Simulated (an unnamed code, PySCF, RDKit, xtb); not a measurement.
# C5H4F3N: which of the isomers drawn lies lowest?

Which of a sample of isomers of C5H4F3N is the most stable in the gas at 298.15 K, and what are its properties? The sample is small against all isomers, and the most stable one of this formula need not be in it.

The funnel: GFN2-xTB relaxations, single points with a density functional, relaxations at B3LYP-D3(BJ)/def2-SVP, harmonic vibrations (at GFN2-xTB), and a last energy at a higher level. All values are calculated.

### 1 Candidates

Isomers were taken from a list of plausible structures; this is a sample, not all of them. That gives 14 candidates.

| label | SMILES | spin |
| --- | --- | --- |
| c114 | C#CC/N=C/C(F)(F)F | singlet |
| c136 | N#C/C(=C/C(F)F)CF | singlet |
| c179 | N#C[C@H](CF)/C(F)=C/F | singlet |
| c190 | FC(F)(F)C1=NCC=C1 | singlet |
| c265 | N#C[C@H](F)C/C(F)=C/F | singlet |
| c327 | FC(F)(F)c1cc[nH]c1 | singlet |
| c523 | FC(F)=C(F)C1=NCC1 | singlet |
| c585 | C[C@](F)(C#N)C=C(F)F | singlet |
| c593 | C=N/C=C\C(F)=C(F)F | singlet |
| c643 | C/C(=C(\F)C#N)C(F)F | singlet |
| c706 | FC(F)(F)C1=CN=CC1 | singlet |
| c795 | C/C(=C\C#N)C(F)(F)F | singlet |
| c836 | N=C/C(F)=C\C(F)=C/F | singlet |
| c859 | N=CCC#CC(F)(F)F | singlet |

Candidates are built by distance geometry, with a force field where one applies, in up to four conformers (letters a to d).

### 2 First filter: tight binding

All 25 starts are relaxed the same way. One of them, c643a (taken from a list of plausible isomers, embedded by distance geometry and MMFF94), in full:

The input, start.xyz:

```xyz
13
c643a
C      0.687721    -0.055200     0.681532
C      0.559968     1.243163     0.032819
C     -0.537926     1.670900    -0.595725
C     -0.673708     2.924802    -1.329535
C      1.828670     2.079374     0.177350
F     -1.587539     0.810513    -0.686467
F      2.085205     2.305923     1.507852
F      2.876962     1.432418    -0.325702
N     -0.736478     3.977145    -1.795757
H      1.466187    -0.649661     0.278920
H      0.794914     0.029904     1.781695
H     -0.290379    -0.682476     0.560684
H      1.741960     3.079570    -0.331862
```

Started as:

```bash
xtb start.xyz --gfn 2 --opt
```

Log (excerpt; [...] marks lines left out):

```text
* xtb version 6.7.1
[...]
          :  # basis functions                  40          :
[...]
          :  # electrons                        50          :
[...]
          :  Hamiltonian                  GFN2-xTB          :
[...]
          :  net charge                          0          :
          :  unpaired electrons                  0          :
[...]
   *** convergence criteria satisfied after 11 iterations ***
[...]
   *** GEOMETRY OPTIMIZATION CONVERGED AFTER 10 ITERATIONS ***
[...]
   *** convergence criteria satisfied after 3 iterations ***
[...]
         ::                     SUMMARY                     ::
         :::::::::::::::::::::::::::::::::::::::::::::::::::::
         :: total energy             -29.796314165011 Eh    ::
         :: gradient norm              0.000775664620 Eh/a0 ::
         :: HOMO-LUMO gap              3.714868566426 eV    ::
         ::.................................................::
         :: SCC energy               -30.101338228445 Eh    ::
         :: -> isotropic ES            0.042909736078 Eh    ::
         :: -> anisotropic ES          0.001785335330 Eh    ::
         :: -> anisotropic XC          0.005008779777 Eh    ::
         :: -> dispersion             -0.008557359344 Eh    ::
         :: repulsion energy           0.305024063434 Eh    ::
         :: add. restraining           0.000000000000 Eh    ::
         :: total charge              -0.000000000000 e     ::
         :::::::::::::::::::::::::::::::::::::::::::::::::::::
[...]
        25        2.0000           -0.4545688             -12.3694 (HOMO)
        26                         -0.3180498              -8.6546 (LUMO)
[...]
          | TOTAL ENERGY              -29.796314165011 Eh   |
          | GRADIENT NORM               0.000775664620 Eh/α |
          | HOMO-LUMO GAP               3.714868566426 eV   |
           -------------------------------------------------
[...]
```

### 3 What the search left

25 of the 25 relaxations converged; 1 ended on a minimum already found. 24 distinct structures remain, the lowest 22 here:

| label | start | SMILES after | spin | energy (kcal/mol) |
| --- | --- | --- | --- | --- |
| c327a | drawn | FC(F)(F)c1cc[nH]c1 | singlet | 0.0 |
| c706a | drawn | FC(F)(F)C1=CN=CC1 | singlet | 21.5 |
| c190a | drawn | FC(F)(F)C1=NCC=C1 | singlet | 22.8 |
| c795a | drawn | C/C(=C\C#N)C(F)(F)F | singlet | 38.6 |
| c643a | drawn | C/C(=C(\F)C#N)C(F)F | singlet | 48.2 |
| c643b | drawn | C/C(=C(\F)C#N)C(F)F | singlet | 49.6 |
| c136a | drawn | N#C/C(=C/C(F)F)CF | singlet | 50.3 |
| c585a | drawn | C[C@](F)(C#N)C=C(F)F | singlet | 51.6 |
| c585b | drawn | C[C@](F)(C#N)C=C(F)F | singlet | 52.8 |
| c136b | drawn | N#C/C(=C/C(F)F)CF | singlet | 53.9 |
| c179b | drawn | N#C[C@H](CF)/C(F)=C/F | singlet | 55.0 |
| c179d | drawn | N#C[C@H](CF)/C(F)=C/F | singlet | 55.6 |
| c179a | drawn | N#C[C@H](CF)/C(F)=C/F | singlet | 56.5 |
| c265a | drawn | N#C[C@H](F)C/C(F)=C/F | singlet | 57.1 |
| c265c | drawn | N#C[C@H](F)C/C(F)=C/F | singlet | 57.7 |
| c265b | drawn | N#C[C@H](F)C/C(F)=C/F | singlet | 58.6 |
| c523a | drawn | FC(F)=C(F)C1=NCC1 | singlet | 58.7 |
| c265d | drawn | N#C[C@H](F)C/C(F)=C/F | singlet | 59.1 |
| c593a | drawn | C=N/C=C\C(F)=C(F)F | singlet | 62.0 |
| c836a | drawn | N=C/C(F)=C\C(F)=C/F | singlet | 62.7 |
| c836b | drawn | N=C/C(F)=C\C(F)=C/F | singlet | 63.7 |
| c859b | drawn | N=CCC#CC(F)(F)F | singlet | 65.5 |

### 4 Single points on the low minima

A choice of the minima (the low ones first, few conformers of a pattern, up to a cap) and the lowest that fell apart get a single point at r2SCAN-D4/def2-SVP on the tight-binding geometry, and one at HF/STO-3G for comparison. The lowest singlets are also tried as triplets at the same geometry (label ending in t). The first, c327a:

The input, input.yaml:

```yaml
crystal:
  periodic: [false, false, false]
  atoms:
    - {symbol: C, position_ang: [-1.190521, 1.630874, 2.873785]}
    - {symbol: C, position_ang: [-0.694167, 0.528353, 2.016513]}
    - {symbol: C, position_ang: [-1.056458, 0.278342, 0.672922]}
    - {symbol: C, position_ang: [-0.376488, -0.842399, 0.289209]}
    - {symbol: C, position_ang: [0.188712, -0.454980, 2.397241]}
    - {symbol: F, position_ang: [-2.174685, 1.239550, 3.714716]}
    - {symbol: F, position_ang: [-0.227662, 2.145794, 3.664539]}
    - {symbol: F, position_ang: [-1.692948, 2.653864, 2.168533]}
    - {symbol: "N", position_ang: [0.369735, -1.273885, 1.339173]}
    - {symbol: H, position_ang: [-1.729282, 0.866479, 0.083484]}
    - {symbol: H, position_ang: [-0.374322, -1.357059, -0.650137]}
    - {symbol: H, position_ang: [0.969136, -2.082500, 1.330825]}
    - {symbol: H, position_ang: [0.684242, -0.602865, 3.335183]}
basis:
  gaussian: {orbitals: def2-SVP}
scf: {lower_state_search: off}
hamiltonian: {xc: {name: r2SCAN}, dispersion: d4}
```

Started as:

```bash
dft run input.yaml --threads 4 --pin off --max-ram 7830MiB --events-out events.jsonl --progress --plain --runs-dir runs
```

Log (excerpt; [...] marks lines left out):

```text
Warning: RAYON_NUM_THREADS=4 ignored (pool sized by the plan → 4); use --threads N
Functional definition: r2SCAN
  name "r2SCAN"
[...]
1638 factors; their error is unknown
[...]
mean field -14872.39206834 eV, -546.5503276421 hartree, gradient 4.8e-6 eV, S^2 0.000000; 0 other end points of the search recorded, 0 dependent functions left out
reference -14872.39207646 eV, -546.5503279404 hartree; 34, 34 occupied and 112, 112 virtual orbitals, 1638 factors
Total energy: -14872.47745028 eV, -546.5534653705 hartree
Checks for a lower state left out: stability, starts, cluster_reference, orbital_swaps, neighbouring_geometries, increment
```

Wall time 2.1 s (4 threads of Arm Neoverse V1, shared host); peak memory 0.19 GiB.

Relative energies in kcal/mol, each column from its lowest structure that stays in one piece:

| label | SMILES | spin | GFN2-xTB | HF/STO-3G | r2SCAN-D4/def2-SVP |
| --- | --- | --- | --- | --- | --- |
| c327a | FC(F)(F)c1cc[nH]c1 | singlet | 0.0 | 0.0 | 0.0 |
| c706a | FC(F)(F)C1=CN=CC1 | singlet | 21.5 | 12.8 | 21.6 |
| c190a | FC(F)(F)C1=NCC=C1 | singlet | 22.8 | 12.1 | 21.9 |
| c795a | C/C(=C\C#N)C(F)(F)F | singlet | 38.6 | 11.0 | 22.2 |
| c706at | FC(F)(F)C1=CN=CC1 | triplet | – | – | 92.0 |
| c190at | FC(F)(F)C1=NCC=C1 | triplet | – | – | 100.3 |
| c327at | FC(F)(F)c1cc[nH]c1 | triplet | – | – | 101.5 |

### 5 Refinement at B3LYP-D3(BJ)/def2-SVP

3 candidates are relaxed at B3LYP-D3(BJ)/def2-SVP (chosen among the lowest in one piece). The first, c327a:

input.yaml: that of step 4 with these lines changed.

```diff
@@ -18,3 +18,4 @@
   gaussian: {orbitals: def2-SVP}
-scf: {lower_state_search: off}
-hamiltonian: {xc: {name: r2SCAN}, dispersion: d4}
+hamiltonian: {xc: {name: B3LYP}, dispersion: d3bj}
+relax: {f_tol: 0.006}
+scf: {lower_state_search: "off"}
```

Started as:

```bash
dft run input.yaml --threads 4 --pin off --max-ram 7830MiB --events-out events.jsonl --progress --plain --runs-dir runs
```

Log (excerpt; [...] marks lines left out):

```text
Warning: RAYON_NUM_THREADS=4 ignored (pool sized by the plan → 4); use --threads N
[...]
Functional definition: B3LYP
  name "B3LYP"
[...]
1643 factors; integrals over basis functions are off by at most 2.9e-4 eV
[...]
mean field -14879.47165964 eV, -546.8104978236 hartree, gradient 4.8e-6 eV, S^2 0.000000; 0 other end points of the search recorded, 0 dependent functions left out
[...]
Atom 9 at    -1.995599     0.667144     0.189492 Å, force     0.000489    -0.001165    -0.001279 eV/Å
Atom 10 at    -0.501183    -1.482020    -0.609640 Å, force    -0.000443     0.000339    -0.000123 eV/Å
Atom 11 at     1.127208    -1.965847     1.257036 Å, force     0.000042     0.000148     0.000144 eV/Å
Atom 12 at     0.935338    -0.412941     3.240863 Å, force    -0.000815     0.001105     0.000345 eV/Å
Dipole moment:     0.474910    -0.745077    -0.345769 e Å
Checks for a lower state left out: stability, starts, cluster_reference, orbital_swaps, neighbouring_geometries, increment
```

Run time: 65 s. Hardware: 4 threads of Arm Neoverse V1, shared host; peak memory 0.39 GiB.

Energy change by step (eV): 0.0000, -0.0495, -0.0538, -0.0546, -0.0576, -0.0484, -0.0609, -0.0631, -0.0514, -0.0670, -0.0684, -0.0659, -0.0619, -0.0695, -0.0702, -0.0703, -0.0706, -0.0709, -0.0712, -0.0715, -0.0714, -0.0717, -0.0718, -0.0717, -0.0718, -0.0719, -0.0719, -0.0719.

After the run. Bond lengths: C1–C2 1.487 Å, C2–C3 1.428 Å, C3–C4 1.379 Å, C2–C5 1.383 Å, C1–F6 1.349 Å, C1–F7 1.348 Å, C1–F8 1.349 Å, C4–N9 1.376 Å, C5–N9 1.367 Å, C3–H10 1.087 Å, C4–H11 1.087 Å, N9–H12 1.012 Å, C5–H13 1.086 Å. Some angles: C1–C2–C3 126.5°, C1–C2–C5 125.7°, C3–C2–C5 107.8°, C2–C1–F6 112.2°, C2–C1–F7 111.5°, C2–C1–F8 112.2°, F6–C1–F7 107.2°, F6–C1–F8 106.2°, F7–C1–F8 107.2°, C2–C3–C4 106.8°.

### 6 The relaxed candidates

| label | spin | r2SCAN-D4/def2-SVP (kcal/mol) | B3LYP-D3(BJ)/def2-SVP, relaxed (kcal/mol) | time |
| --- | --- | --- | --- | --- |
| c327a | singlet | 0.0 | 0.0 | 65 s |
| c706a | singlet | 21.6 | 20.9 | 14 s |
| c190a | singlet | 21.9 | 21.4 | 14 s |

c327a: Bond lengths: C1–C2 1.487 Å, C2–C3 1.428 Å, C3–C4 1.379 Å, C2–C5 1.383 Å, C1–F6 1.349 Å, C1–F7 1.348 Å, C1–F8 1.349 Å, C4–N9 1.376 Å, C5–N9 1.367 Å, C3–H10 1.087 Å, C4–H11 1.087 Å, N9–H12 1.012 Å, C5–H13 1.086 Å. Some angles: C1–C2–C3 126.5°, C1–C2–C5 125.7°, C3–C2–C5 107.8°, C2–C1–F6 112.2°, C2–C1–F7 111.5°, C2–C1–F8 112.2°, F6–C1–F7 107.2°, F6–C1–F8 106.2°, F7–C1–F8 107.2°, C2–C3–C4 106.8°.

c706a: Bond lengths: C1–C2 1.486 Å, C2–C3 1.351 Å, C2–C5 1.499 Å, C4–C5 1.505 Å, C1–F6 1.350 Å, C1–F7 1.350 Å, C1–F8 1.341 Å, C3–N9 1.416 Å, C4–N9 1.289 Å, C3–H10 1.090 Å, C4–H11 1.095 Å, C5–H12 1.105 Å, C5–H13 1.105 Å. Some angles: C1–C2–C3 127.9°, C1–C2–C5 124.8°, C3–C2–C5 107.3°, C2–C1–F6 111.4°, C2–C1–F7 111.5°, C2–C1–F8 112.0°, F6–C1–F7 106.4°, F6–C1–F8 107.6°, F7–C1–F8 107.6°, C2–C3–N9 112.4°.

c190a: Bond lengths: C1–C2 1.510 Å, C3–C4 1.501 Å, C2–C5 1.472 Å, C4–C5 1.349 Å, C1–F6 1.329 Å, C1–F7 1.347 Å, C1–F8 1.347 Å, C2–N9 1.285 Å, C3–N9 1.454 Å, C3–H10 1.106 Å, C3–H11 1.106 Å, C4–H12 1.090 Å, C5–H13 1.089 Å. Some angles: C1–C2–C5 122.9°, C1–C2–N9 122.5°, C5–C2–N9 114.7°, C2–C1–F6 113.0°, C2–C1–F7 110.0°, C2–C1–F8 110.0°, F6–C1–F7 108.3°, F6–C1–F8 108.3°, F7–C1–F8 107.0°, C3–C4–C5 107.2°.

### 7 Harmonic analysis of the finalists

The lowest few in one piece go on as finalists. In this search the thermal terms come from GFN2-xTB at its own nearest minimum. The first, c327a:

The input, start.xyz:

```xyz
13
c327a
C     -1.195595     1.639045     2.889628
C     -0.704580     0.528950     2.030897
C     -1.194011     0.176506     0.736314
C     -0.453964    -0.907227     0.312024
C      0.314810    -0.349474     2.351423
F     -2.502482     1.505759     3.196035
F     -0.517324     1.701707     4.052721
F     -1.070854     2.840463     2.289148
N      0.453529    -1.212495     1.300046
H     -1.995599     0.667144     0.189492
H     -0.501183    -1.482020    -0.609640
H      1.127208    -1.965847     1.257036
H      0.935338    -0.412941     3.240863
```

Started as:

```bash
xtb start.xyz --gfn 2 --ohess tight
```

Log (excerpt; [...] marks lines left out):

```text
[...]
         ::                     SUMMARY                     ::
         :::::::::::::::::::::::::::::::::::::::::::::::::::::
         :: total energy             -29.873163960819 Eh    ::
         :: gradient norm              0.000119089856 Eh/a0 ::
         :: HOMO-LUMO gap              5.053247591663 eV    ::
         ::.................................................::
         :: SCC energy               -30.150357485103 Eh    ::
         :: -> isotropic ES            0.047140617898 Eh    ::
         :: -> anisotropic ES          0.000733425639 Eh    ::
         :: -> anisotropic XC         -0.011199259810 Eh    ::
         :: -> dispersion             -0.009176914261 Eh    ::
         :: repulsion energy           0.277193524284 Eh    ::
         :: add. restraining           0.000000000000 Eh    ::
         :: total charge               0.000000000000 e     ::
         :::::::::::::::::::::::::::::::::::::::::::::::::::::
[...]
          | TOTAL ENERGY              -29.873163960819 Eh   |
          | TOTAL ENTHALPY            -29.780258599152 Eh   |
          | TOTAL FREE ENERGY         -29.821823373126 Eh   |
          | GRADIENT NORM               0.000119096091 Eh/α |
[...]
```

### 8 Zero-point energy and free-energy terms

As xtb prints them, at 298.15 K, with its own treatment of low modes:

| label | SMILES | spin | lowest mode (cm⁻¹) | zero-point (kcal/mol) | G − E (kcal/mol) |
| --- | --- | --- | --- | --- | --- |
| c327a | FC(F)(F)c1cc[nH]c1 | singlet | 11 | 52.9 | 32.2 |
| c706a | FC(F)(F)C1=CN=CC1 | singlet | 31 | 51.7 | 31.1 |
| c190a | FC(F)(F)C1=NCC=C1 | singlet | 17 | 51.8 | 31.1 |

### 9 Energies at the top level

Single points at CCSD(T)/def2-SVP + MP2/def2-TZVPP - MP2/def2-SVP on the refined geometries decide the order.

c327a, CCSD(T)/def2-SVP:

The input, input.yaml:

```yaml
crystal:
  periodic: [false, false, false]
  atoms:
    - symbol: C
      position_ang: [-1.195595, 1.639045, 2.889628]
    - symbol: C
      position_ang: [-0.704580, 0.528950, 2.030897]
    - symbol: C
      position_ang: [-1.194011, 0.176506, 0.736314]
    - symbol: C
      position_ang: [-0.453964, -0.907227, 0.312024]
    - symbol: C
      position_ang: [0.314810, -0.349474, 2.351423]
    - symbol: F
      position_ang: [-2.502482, 1.505759, 3.196035]
    - symbol: F
      position_ang: [-0.517324, 1.701707, 4.052721]
    - symbol: F
      position_ang: [-1.070854, 2.840463, 2.289148]
    - symbol: N
      position_ang: [0.453529, -1.212495, 1.300046]
    - symbol: H
      position_ang: [-1.995599, 0.667144, 0.189492]
    - symbol: H
      position_ang: [-0.501183, -1.482020, -0.609640]
    - symbol: H
      position_ang: [1.127208, -1.965847, 1.257036]
    - symbol: H
      position_ang: [0.935338, -0.412941, 3.240863]
basis:
  gaussian:
    orbitals: def2-SVP
correlation:
  method: ccsd_t
  frozen_orbitals: {H: 0, F: 1, C: 1, "N": 1}
```

Started as:

```bash
dft run input.yaml --threads 4 --pin off --max-ram 7830MiB --events-out events.jsonl --progress --plain --runs-dir runs
```

Log (excerpt; [...] marks lines left out):

```text
Warning: RAYON_NUM_THREADS=4 ignored (pool sized by the plan → 4); use --threads N
Functional definition: HF
  name "HF"
[...]
1470 factors; integrals over basis functions are off by at most 1.3e-3 eV
[...]
mean field -14803.37040346 eV, -544.0138282422 hartree, gradient 2.0e-6 eV, S^2 0.000000; 0 other end points of the search recorded, 0 dependent functions left out
9 core orbitals not correlated: weight in the atoms' cores, before any rotation towards them, 1.000 or more for the frozen orbitals, at most 0.000 for the correlated occupied ones
reference -14803.37040346 eV, -544.0138282422 hartree; 25, 25 occupied and 112, 112 virtual orbitals, 1470 factors
second order -37.10489268 eV of doubles, -0.00000000 eV of singles
cycle   1  -36.97226226 eV  change    1.3e-1 eV  update   1.3e-1
[...]
cycle  10  -38.02294385 eV  change   -2.2e-5 eV  update   1.5e-5
perturbative correction -1.20293256 eV, -0.0442069564 hartree
Total energy: -14842.59627988 eV, -545.4553526123 hartree
```

Run time: 50 s. Hardware: 4 threads of Arm Neoverse V1, shared host; peak memory 1.5 GiB.

### 10 c327a at MP2/def2-TZVPP

The input, input.yaml:

```yaml
crystal:
  periodic: [false, false, false]
  atoms:
    - {symbol: C, position_ang: [-1.195595, 1.639045, 2.889628]}
    - {symbol: C, position_ang: [-0.704580, 0.528950, 2.030897]}
    - {symbol: C, position_ang: [-1.194011, 0.176506, 0.736314]}
    - {symbol: C, position_ang: [-0.453964, -0.907227, 0.312024]}
    - {symbol: C, position_ang: [0.314810, -0.349474, 2.351423]}
    - {symbol: F, position_ang: [-2.502482, 1.505759, 3.196035]}
    - {symbol: F, position_ang: [-0.517324, 1.701707, 4.052721]}
    - {symbol: F, position_ang: [-1.070854, 2.840463, 2.289148]}
    - {symbol: N, position_ang: [0.453529, -1.212495, 1.300046]}
    - {symbol: H, position_ang: [-1.995599, 0.667144, 0.189492]}
    - {symbol: H, position_ang: [-0.501183, -1.482020, -0.609640]}
    - {symbol: H, position_ang: [1.127208, -1.965847, 1.257036]}
    - {symbol: H, position_ang: [0.935338, -0.412941, 3.240863]}
basis:
  gaussian: {orbitals: def2-TZVPP}
total_charge: 0
correlation: {method: mp2, frozen_orbitals: {H: 0, F: 1, C: 1, "N": 1}}
```

Started as:

```bash
dft run input.yaml --threads 4 --pin off --max-ram 7830MiB --events-out events.jsonl --progress --plain --runs-dir runs
```

Log (excerpt; [...] marks lines left out):

```text
Warning: RAYON_NUM_THREADS=4 ignored (pool sized by the plan → 4); use --threads N
Functional definition: HF
  name "HF"
[...]
2122 factors; integrals over basis functions are off by at most 8.6e-4 eV
[...]
mean field -14820.93768814 eV, -544.6594140466 hartree, gradient 8.6e-6 eV, S^2 0.000000; 0 other end points of the search recorded, 0 dependent functions left out
9 core orbitals not correlated: weight in the atoms' cores, before any rotation towards them, 1.000 or more for the frozen orbitals, at most 0.000 for the correlated occupied ones
reference -14820.93768814 eV, -544.6594140466 hartree; 25, 25 occupied and 301, 301 virtual orbitals, 2122 factors
second order -47.16172719 eV of doubles, -0.00000000 eV of singles
Total energy: -14868.09941532 eV, -546.3925755534 hartree
```

Run time: 9.9 s. Hardware: 4 threads of Arm Neoverse V1, shared host; peak memory 1.2 GiB.

### 11 c706a at CCSD(T)/def2-SVP

The input, input.yaml:

```yaml
crystal:
  periodic: [false, false, false]
  atoms:
    - {symbol: C, position_ang: [-0.864002, 1.723713, 2.681869]}
    - {symbol: C, position_ang: [-0.737606, 0.519287, 1.820529]}
    - {symbol: C, position_ang: [-1.407189, 0.239395, 0.681114]}
    - {symbol: C, position_ang: [-0.129454, -1.501772, 0.903700]}
    - {symbol: C, position_ang: [0.191471, -0.626798, 2.085113]}
    - {symbol: F, position_ang: [-1.224705, 1.394841, 3.940141]}
    - {symbol: F, position_ang: [0.308590, 2.384472, 2.781775]}
    - {symbol: F, position_ang: [-1.776648, 2.585804, 2.209960]}
    - {symbol: N, position_ang: [-1.027483, -1.005581, 0.123319]}
    - {symbol: H, position_ang: [-2.164200, 0.848326, 0.186936]}
    - {symbol: H, position_ang: [0.340648, -2.470566, 0.704045]}
    - {symbol: H, position_ang: [1.255101, -0.326583, 2.104497]}
    - {symbol: H, position_ang: [-0.009626, -1.134213, 3.046305]}
basis:
  gaussian:
    orbitals: def2-SVP
correlation:
  method: ccsd_t
  frozen_orbitals: {H: 0, F: 1, C: 1, "N": 1}
```

Started as:

```bash
dft run input.yaml --threads 4 --pin off --max-ram 7830MiB --events-out events.jsonl --progress --plain --runs-dir runs
```

Log (excerpt; [...] marks lines left out):

```text
Warning: RAYON_NUM_THREADS=4 ignored (pool sized by the plan → 4); use --threads N
Functional definition: HF
  name "HF"
[...]
1471 factors; integrals over basis functions are off by at most 1.4e-3 eV
[...]
mean field -14802.60502953 eV, -543.9857012692 hartree, gradient 1.2e-6 eV, S^2 0.000000; 0 other end points of the search recorded, 0 dependent functions left out; unrestricted orbitals would lower it
9 core orbitals not correlated: weight in the atoms' cores, before any rotation towards them, 1.000 or more for the frozen orbitals, at most 0.000 for the correlated occupied ones
reference -14802.60502953 eV, -543.9857012692 hartree; 25, 25 occupied and 112, 112 virtual orbitals, 1471 factors
second order -36.89357087 eV of doubles, -0.00000000 eV of singles
cycle   1  -36.91030707 eV  change   -1.7e-2 eV  update   1.4e-1
[...]
cycle  10  -38.01469339 eV  change   -3.1e-5 eV  update   2.3e-5
perturbative correction -1.20447404 eV, -0.0442636044 hartree
Total energy: -14841.82419695 eV, -545.4269790883 hartree
```

It took 50 s on 4 threads of Arm Neoverse V1, shared host; peak memory 1.5 GiB.

For c706a, c190a the log finds that unrestricted Hartree-Fock orbitals lie lower, a sign to watch the closed-shell reference there.

[end of part 1 of 2]
